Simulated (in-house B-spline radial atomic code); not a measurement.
# Ds⁴⁹⁺: RPA and G0W0 on different mean-field starts

G0W0 and RPA are one-shot methods. How much does the choice of start matter for Ds⁴⁹⁺?

Program: an in-house B-spline radial atomic code, version 1. Level of theory: RPA, second order, AC-SOSEX and G0W0 (contour deformation) on a non-relativistic mean field, all electrons; no spin-orbit coupling, Breit or QED terms. These are calculated values, not measurements, unless marked.

## 1. The atom as given

| Item | Value |
| --- | --- |
| element | darmstadtium (Z = 110) |
| charge | +49 |
| electrons | 61 |
| configuration | [Kr] 4d10 4f14 5s1 (taken from the isoelectronic series) |
| next ion, run as well | [Kr] 4d10 4f14 |
| Hamiltonian | non-relativistic, point nucleus |
| starts | Hartree-Fock, PBE, BLYP, ωB97X, B3LYP |

Outer shells as boxes (Hund's rule):

Ds49+
```
[Kr] core
4d [↑↓][↑↓][↑↓][↑↓][↑↓]
4f [↑↓][↑↓][↑↓][↑↓][↑↓][↑↓][↑↓]
5s [↑ ]
```

## 2. The run with the Hartree-Fock start

The run's settings:

```ini
Z = 110
electrons = 61.0
configuration = [Kr] 4d10 4f14 5s1
hamiltonian = nr
method = hf
lmax = 9
spin_polarised = True
box_radius = 2.13
intervals = 49
```

On the command line:

```
python run_gw.py task.json out
```

One command runs all members of the session, one after another, from task.json.

From the run's result record (rounded, not every field):

```text
{
  "status": "converged",
  "energies [hartree]": {
    "mean_field": -37860.03326,
    "exx_total": -37860.03326,
    "exchange": -500.9318803,
    "rpa": -5.3521596,
    "rpa_summed": -5.1852652,
    "direct_second_order": -5.638797,
    "second_order_exchange": 1.4244294,
    "sosex": 1.3900569
  },
  "rpa_by_multipole [hartree]": [-1.01496, -1.80344, -0.878282, -0.609846, -0.364492, -0.240257, -0.14372, -0.0775099, -0.0343976, -0.0130627, -0.00423327, -0.000931149, -0.000136589],
  "polarisability [bohr^3: independent particles, RPA]": [0.0477423, 0.0379671],
  "gap [hartree]": 4.452332,
  "levels [hartree]": [
    {"name": "5s up", "occ": 1, "e": -75.55836, "sx": -3.00172, "vxc": -3.00172, "sc": -0.1286062, "z": 0.9938887, "qp": -75.68875, "tail": -0.00178747},
    {"name": "4f down", "occ": 1, "e": -104.3072, "sx": -8.078971, "vxc": -8.078971, "sc": 0.095891, "z": 0.9951465, "qp": -104.2193, "tail": -0.0079749},
    {"name": "4f up", "occ": 1, "e": -104.3328, "sx": -8.103552, "vxc": -8.103552, "sc": 0.09721156, "z": 0.9949487, "qp": -104.2436, "tail": -0.007972438},
    {"name": "4d down", "occ": 1, "e": -121.4957, "sx": -8.648182, "vxc": -8.648182, "sc": 0.2174345, "z": 0.9829433, "qp": -121.2852, "tail": -0.006887285},
    {"name": "5s down", "occ": 0, "e": -73.78821, "sx": -1.218469, "vxc": -1.218469, "sc": -0.1561117, "z": 0.9922837, "qp": -73.94609, "tail": -0.001771068}
  ],
  "ion_energies [hartree]": {
    "mean_field": -37784.48455,
    "exx_total": -37784.48455,
    "exchange": -499.0894021,
    "rpa": -5.2369371,
    "rpa_summed": -5.0716039,
    "direct_second_order": -5.5064798,
    "second_order_exchange": 1.3813048,
    "sosex": 1.3511418
  }
}
```

Wall time 8 s (1 thread, shared host).

In the record, exx_total is the Hartree-Fock functional on the start's orbitals, rpa_summed the RPA energy up to lmax and rpa the same with the tail beyond it, gap the smallest same-spin excitation energy of the start. For a level, e is the start's value, sx and sc the exchange and correlation self-energies, vxc the start's own term, z the quasi-particle weight, and qp = e + sx − vxc + sc + tail. Deeper levels of weight under 0.85 meet poles of the self-energy and are not shown.

G0W0 moves 5s↑ down by 3.55 eV, to -2059.60 eV.

The largest part of the RPA energy comes from multipole 1 (35 % of the sum).

## 3. The run with the PBE start

The settings differ from step 2 so:

```diff
@@ -4,3 +4,3 @@
 hamiltonian = nr
-method = hf
+method = pbe,pbe
 lmax = 9
```

From the record:

```text
{
  "status": "converged",
  "energies [hartree]": {
    "mean_field": -37861.77293,
    "exx_total": -37860.0089,
    "exchange": -500.819611,
    "rpa": -5.5117974,
    "rpa_summed": -5.3432642,
    "direct_second_order": -5.8286006,
    "second_order_exchange": 1.47521,
    "sosex": 1.435012
  },
  "rpa_by_multipole [hartree]": [-1.0561, -1.86491, -0.902272, -0.624631, -0.372382, -0.244891, -0.14607, -0.0786544, -0.0348072, -0.013198, -0.00427133, -0.000938776, -0.000137594],
  "polarisability [bohr^3: independent particles, RPA]": [0.0653385, 0.0486351],
  "gap [hartree]": 3.046926,
  "levels [hartree]": [
    {"name": "5s up", "occ": 1, "e": -75.08805, "sx": -3.050791, "vxc": -2.573178, "sc": -0.1448329, "z": 0.9906008, "qp": -75.71233, "tail": -0.00183446},
    {"name": "4f down", "occ": 1, "e": -102.3995, "sx": -8.081646, "vxc": -6.157827, "sc": 0.1146951, "z": 0.9940686, "qp": -104.2167, "tail": -0.008038678},
    {"name": "4f up", "occ": 1, "e": -102.4253, "sx": -8.104796, "vxc": -6.181565, "sc": 0.1153431, "z": 0.9937901, "qp": -104.2413, "tail": -0.008035412},
    {"name": "4d down", "occ": 1, "e": -118.9186, "sx": -8.638157, "vxc": -6.048501, "sc": 0.2432954, "z": 0.9908974, "qp": -121.2719, "tail": -0.007009467},
    {"name": "5s down", "occ": 0, "e": -74.9397, "sx": -1.272563, "vxc": -2.428162, "sc": -0.1853564, "z": 0.9856644, "qp": -73.97129, "tail": -0.001835197}
  ],
  "ion_energies [hartree]": {
    "mean_field": -37785.87862,
    "exx_total": -37784.46176,
    "exchange": -498.9727235,
    "rpa": -5.3814095,
    "rpa_summed": -5.2144739,
    "direct_second_order": -5.6752381,
    "second_order_exchange": 1.4177116,
    "sosex": 1.3848663
  }
}
```

Run time: 8.2 s. Hardware: 1 thread, shared host.

Highest level 5s↑: -2043.25 eV in the start, -2060.24 eV after G0W0, weight 0.99.

## 4. The run with the BLYP start

The settings differ from step 3 so:

```diff
@@ -4,3 +4,3 @@
 hamiltonian = nr
-method = pbe,pbe
+method = b88,lyp
 lmax = 9
```

From the record:

```text
{
  "status": "converged",
  "energies [hartree]": {
    "mean_field": -37863.16934,
    "exx_total": -37860.00616,
    "exchange": -500.8197265,
    "rpa": -5.5124011,
    "rpa_summed": -5.3438956,
    "direct_second_order": -5.8293941,
    "second_order_exchange": 1.4753669,
    "sosex": 1.4351417
  },
  "rpa_by_multipole [hartree]": [-1.05664, -1.86506, -0.902317, -0.624619, -0.372364, -0.244867, -0.14605, -0.0786415, -0.0348016, -0.013196, -0.00427054, -0.000938587, -0.000137562],
  "polarisability [bohr^3: independent particles, RPA]": [0.0653527, 0.04864],
  "gap [hartree]": 3.045683,
  "levels [hartree]": [
    {"name": "5s up", "occ": 1, "e": -75.10588, "sx": -3.051744, "vxc": -2.591151, "sc": -0.1450059, "z": 0.9905579, "qp": -75.71332, "tail": -0.0018352},
    {"name": "4f down", "occ": 1, "e": -102.3792, "sx": -8.081407, "vxc": -6.135241, "sc": 0.1149471, "z": 0.9940575, "qp": -104.2184, "tail": -0.008037021},
    {"name": "4f up", "occ": 1, "e": -102.4043, "sx": -8.104473, "vxc": -6.158219, "sc": 0.1156038, "z": 0.9937869, "qp": -104.243, "tail": -0.00803365},
    {"name": "4d down", "occ": 1, "e": -118.8966, "sx": -8.637383, "vxc": -6.024274, "sc": 0.2435451, "z": 0.9908892, "qp": -121.2732, "tail": -0.007007426},
    {"name": "5s down", "occ": 0, "e": -74.96353, "sx": -1.268075, "vxc": -2.444457, "sc": -0.1852106, "z": 0.9855686, "qp": -73.97419, "tail": -0.001825743}
  ],
  "ion_energies [hartree]": {
    "mean_field": -37787.26579,
    "exx_total": -37784.45906,
    "exchange": -498.9738227,
    "rpa": -5.3819503,
    "rpa_summed": -5.2150406,
    "direct_second_order": -5.6759443,
    "second_order_exchange": 1.4178309,
    "sosex": 1.3849664
  }
}
```

Run time: 8.1 s. Hardware: 1 thread, shared host.

Highest level 5s↑: -2043.74 eV in the start, -2060.26 eV after G0W0, weight 0.99.

## 5. The run with the ωB97X start

The settings differ from step 4 so:

```diff
@@ -4,3 +4,3 @@
 hamiltonian = nr
-method = b88,lyp
+method = wb97x
 lmax = 9
```

From the record:

```text
{
  "status": "converged",
  "energies [hartree]": {
    "mean_field": -37864.06838,
    "exx_total": -37860.01181,
    "exchange": -500.8745111,
    "rpa": -5.4757602,
    "rpa_summed": -5.307518,
    "direct_second_order": -5.7846095,
    "second_order_exchange": 1.4613519,
    "sosex": 1.4232145
  },
  "rpa_by_multipole [hartree]": [-1.04686, -1.84983, -0.897153, -0.621583, -0.370808, -0.243977, -0.145617, -0.0784357, -0.0347331, -0.0131746, -0.0042644, -0.000937408, -0.00013742],
  "polarisability [bohr^3: independent particles, RPA]": [0.056993, 0.0436185],
  "gap [hartree]": 3.556804,
  "levels [hartree]": [
    {"name": "5s up", "occ": 1, "e": -75.24054, "sx": -3.058398, "vxc": -2.740053, "sc": -0.1391616, "z": 0.9920478, "qp": -75.69989, "tail": -0.001839097},
    {"name": "4f down", "occ": 1, "e": -102.8611, "sx": -8.084533, "vxc": -6.63795, "sc": 0.1093539, "z": 0.9944109, "qp": -104.2063, "tail": -0.008029966},
    {"name": "4f up", "occ": 1, "e": -102.8827, "sx": -8.10531, "vxc": -6.655928, "sc": 0.1083165, "z": 0.9888873, "qp": -104.2317, "tail": -0.007982056},
    {"name": "4d down", "occ": 1, "e": -119.4863, "sx": -8.642568, "vxc": -6.634708, "sc": 0.2326896, "z": 0.9906226, "qp": -121.2685, "tail": -0.006998753},
    {"name": "5s down", "occ": 0, "e": -74.24715, "sx": -1.27199, "vxc": -1.746187, "sc": -0.1719272, "z": 0.9895419, "qp": -73.94671, "tail": -0.001836002}
  ],
  "ion_energies [hartree]": {
    "mean_field": -37788.50632,
    "exx_total": -37784.46645,
    "exchange": -499.0511014,
    "rpa": -5.3497416,
    "rpa_summed": -5.1830531,
    "direct_second_order": -5.637581,
    "second_order_exchange": 1.4097176,
    "sosex": 1.3775403
  }
}
```

It took 9 s on 1 thread, shared host.

Highest level 5s↑: -2047.40 eV in the start, -2059.90 eV after G0W0, weight 0.99.

## 6. The run with the B3LYP start

The settings differ from step 5 so:

```diff
@@ -4,3 +4,3 @@
 hamiltonian = nr
-method = wb97x
+method = b3lyp
 lmax = 9
```

From the record:

```text
{
  "status": "converged",
  "energies [hartree]": {
    "mean_field": -37862.82699,
    "exx_total": -37860.01537,
    "exchange": -500.8375137,
    "rpa": -5.4789911,
    "rpa_summed": -5.3108126,
    "direct_second_order": -5.7892654,
    "second_order_exchange": 1.4640425,
    "sosex": 1.4252967
  },
  "rpa_by_multipole [hartree]": [-1.04806, -1.85191, -0.897366, -0.621588, -0.370752, -0.243924, -0.145574, -0.0784104, -0.0347195, -0.0131689, -0.00426295, -0.000937072, -0.000137364],
  "polarisability [bohr^3: independent particles, RPA]": [0.0606498, 0.045921],
  "gap [hartree]": 3.32808,
  "levels [hartree]": [
    {"name": "5s up", "occ": 1, "e": -75.21477, "sx": -3.042131, "vxc": -2.6924, "sc": -0.1413668, "z": 0.9914104, "qp": -75.70769, "tail": -0.00182621},
    {"name": "4f down", "occ": 1, "e": -102.79, "sx": -8.081012, "vxc": -6.549516, "sc": 0.1106236, "z": 0.9943287, "qp": -104.2189, "tail": -0.008024732},
    {"name": "4f up", "occ": 1, "e": -102.8148, "sx": -8.104512, "vxc": -6.572444, "sc": 0.1109887, "z": 0.9935954, "qp": -104.2439, "tail": -0.008017523},
    {"name": "4d down", "occ": 1, "e": -119.4393, "sx": -8.639456, "vxc": -6.572051, "sc": 0.2350669, "z": 0.990905, "qp": -121.2787, "tail": -0.006995576},
    {"name": "5s down", "occ": 0, "e": -74.75226, "sx": -1.258235, "vxc": -2.222588, "sc": -0.1783087, "z": 0.9874805, "qp": -73.96803, "tail": -0.001817197}
  ],
  "ion_energies [hartree]": {
    "mean_field": -37786.97655,
    "exx_total": -37784.46777,
    "exchange": -498.9924477,
    "rpa": -5.3521688,
    "rpa_summed": -5.185579,
    "direct_second_order": -5.6409975,
    "second_order_exchange": 1.4102954,
    "sosex": 1.3780032
  }
}
```

Run time: 8.3 s. Hardware: 1 thread, shared host.

Highest level 5s↑: -2046.70 eV in the start, -2060.11 eV after G0W0, weight 0.99.

## 7. All runs in one table

| start | level | mean field (eV) | G0W0 (eV) | weight | RPA (hartree) | RPA+SOSEX (hartree) | α, direct RPA (bohr³) | time |
| --- | --- | --- | --- | --- | --- | --- | --- | --- |
| Hartree-Fock | 5s↑ | -2056.05 | -2059.60 | 0.994 | -5.35216 | -3.96210 | 0.03797 | 8 s |
| PBE | 5s↑ | -2043.25 | -2060.24 | 0.991 | -5.51180 | -4.07679 | 0.04864 | 8.2 s |
| BLYP | 5s↑ | -2043.74 | -2060.26 | 0.991 | -5.51240 | -4.07726 | 0.04864 | 8.1 s |
| ωB97X | 5s↑ | -2047.40 | -2059.90 | 0.992 | -5.47576 | -4.05255 | 0.04362 | 9 s |
| B3LYP | 5s↑ | -2046.70 | -2060.11 | 0.991 | -5.47899 | -4.05369 | 0.04592 | 8.3 s |

Times are single runs on a shared host.

Removal energy from total energies of the two species (eV):

```
       start  mean field  HF functional     RPA  RPA+SOSEX  second order
Hartree-Fock      2055.8         2055.8  2058.9     2057.9        2058.2
         PBE      2065.2         2055.7  2059.3     2057.9        2058.4
        BLYP      2065.4         2055.7  2059.3     2057.9        2058.4
       ωB97X      2056.1         2055.7  2059.1     2057.9        2058.3
       B3LYP      2064.0         2055.8  2059.2     2057.9        2058.3
```

## 8. What came out

| quantity | value |
| --- | --- |
| highest level, mean field (range over the runs) | -2056.05 to -2043.25 eV |
| highest level, G0W0 (range over the runs) | -2060.26 to -2059.60 eV |
| RPA correlation energy | -5.512 to -5.352 hartree |
| RPA+SOSEX | -4.0773 to -3.9621 hartree |

**Reading.** G0W0 turns a spread of 12.8 eV among the starts into one of 0.67 eV, 5.2 % of it. Starts without exact exchange bind the level too weakly, through self-interaction, and G0W0 pulls it down by 17 eV. The RPA energy is largest in size on BLYP and smallest on Hartree-Fock, 2.9 % apart; over the runs it loosely follows the gap of the start, as smaller excitation energies give more correlation. For so heavy an element the non-relativistic levels are a model, not the real atom's.
